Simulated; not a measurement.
# C4H6 (methylenecyclopropane): HSE06/def2-SVP

What is the electronic atomisation energy of C4H6 (methylenecyclopropane) at HSE06/def2-SVP? 

The calculation is run with an electronic-structure code.

37 further runs of the same task are left out: 37 set aside as unsound or not needed.

## Step 1: The structure to begin with

C4H6: 10 atoms, total charge 0, spin state singlet. SMILES: `C=C1CC1`. Geometry: relaxed at PBE0-D4/def2-TZVP.

Bond lengths: C1–C2 1.314 Å, C2–C3 1.458 Å, C2–C4 1.458 Å, C3–C4 1.528 Å, C1–H5 1.085 Å, C1–H6 1.085 Å, C3–H7 1.085 Å, C3–H8 1.085 Å, C4–H9 1.085 Å, C4–H10 1.085 Å. Some angles: C1–C2–C3 148.4°, C1–C2–C4 148.4°, C3–C2–C4 63.2°, C2–C3–C4 58.4°, C2–C4–C3 58.4°, C2–C1–H5 121.2°, C2–C1–H6 121.2°, C2–C3–H7 118.7°, C2–C3–H8 118.7°, C4–C3–H7 117.7°.

## Step 2: The energy at HSE06/def2-SVP

The input, molecule.yaml:

```yaml
crystal:
  periodic: [false, false, false]
  atoms:
    - {symbol: C, position_ang: [-1.246550, 0.749310, -0.827290]}
    - {symbol: C, position_ang: [-0.267200, 0.160900, -0.177320]}
    - {symbol: C, position_ang: [0.559730, -1.024530, 0.014480]}
    - {symbol: C, position_ang: [0.756050, 0.233700, 0.858730]}
    - {symbol: H, position_ang: [-1.784520, 0.237140, -1.617880]}
    - {symbol: H, position_ang: [-1.546990, 1.765000, -0.593050]}
    - {symbol: H, position_ang: [0.122140, -1.892780, 0.496620]}
    - {symbol: H, position_ang: [1.316520, -1.257730, -0.727620]}
    - {symbol: H, position_ang: [1.642590, 0.831980, 0.674530]}
    - {symbol: H, position_ang: [0.448240, 0.197000, 1.898790]}
basis:
  gaussian:
    orbitals: def2-SVP
hamiltonian:
  xc: {name: HSE06}
accuracy: high
output:
  orbitals: {seedname: orbitals}
```

Command:

```sh
$ dft run molecule.yaml --threads 1 --pin off --max-ram 3480MiB --events-out events.jsonl --progress --plain --runs-dir runs
```

Output:

```text
Warning: RAYON_NUM_THREADS=1 ignored (pool sized by the plan → 1); use --threads N
Functional definition: HSE06
  name "HSE06"
  parameter a = 0.25
  parameter omega = 0.11/bohr
  exchange = pbe_x - a*pbe_x_sr(omega) + a*exact_x_sr(omega)
  correlation = pbe_c
2088 factors; integrals over basis functions are off by at most 3.3e-9 eV
99 factors; integrals over basis functions are off by at most 1.3e-9 eV
mean field evaluation 1: about -4229.2424 eV, gradient 4.8e1 eV
mean field evaluation 2: about -4228.0086 eV, gradient 5.3e1 eV
mean field evaluation 4: about -4235.4191 eV, gradient 3.2e0 eV
mean field evaluation 8: about -4235.4389 eV, gradient 1.7e-1 eV
mean field evaluation 16: about -4235.4390 eV, gradient 1.6e-6 eV
mean field -4235.43899833 eV, -155.6495123051 hartree, gradient 3.1e-8 eV, S^2 0.000000; 0 other end points of the search recorded, 0 dependent functions left out
reference -4235.43900144 eV, -155.6495124191 hartree; 15, 15 occupied and 71, 71 virtual orbitals, 2088 factors
Total energy: -4235.43900144 eV, -155.6495124191 hartree
```

Wall time 6.3 s (1 thread of Arm Neoverse V1, shared host); peak memory 0.28 GiB.

## Step 3: The C atom, same level

The input, in.yaml:

```yaml
crystal:
  periodic: [false, false, false]
  atoms:
    - {symbol: C, position_ang: [0.000000, 0.000000, 0.000000]}
basis:
  gaussian:
    orbitals: def2-SVP
magnetization:
  spin_polarized: true
  initial_magnetization: 2
accuracy: high
hamiltonian:
  xc: {name: HSE06}
```

Run the same way, it converges to -37.75830 Eh (log not shown).

## Step 4: The H atom at the same level

The input, in.yaml:

```yaml
basis:
  gaussian:
    orbitals: def2-SVP
crystal:
  periodic: [false, false, false]
  atoms:
    - symbol: H
      position_ang: [0.000000, 0.000000, 0.000000]
magnetization:
  spin_polarized: true
  initial_magnetization: 1
hamiltonian:
  xc: hse06
accuracy: high
```

Run the same way, it converges to -0.50000 Eh (log not shown).

## Step 5: Outcome

Level: HSE06/def2-SVP.

```
                     quantity          value
       molecule: total energy  -155.64951 Eh
        molecule: HOMO energy       -6.98 eV
        molecule: LUMO energy       -0.06 eV
      molecule: HOMO–LUMO gap        6.92 eV
         C atom: total energy   -37.75830 Eh
                 C atom: ⟨S²⟩          2.002
         H atom: total energy    -0.50000 Eh
                 H atom: ⟨S²⟩          0.750
electronic atomisation energy      43.982 eV
```

In words: Taking the molecule apart into free atoms costs 43.98 eV (1014 kcal/mol), before zero-point energy and without spin-orbit coupling.
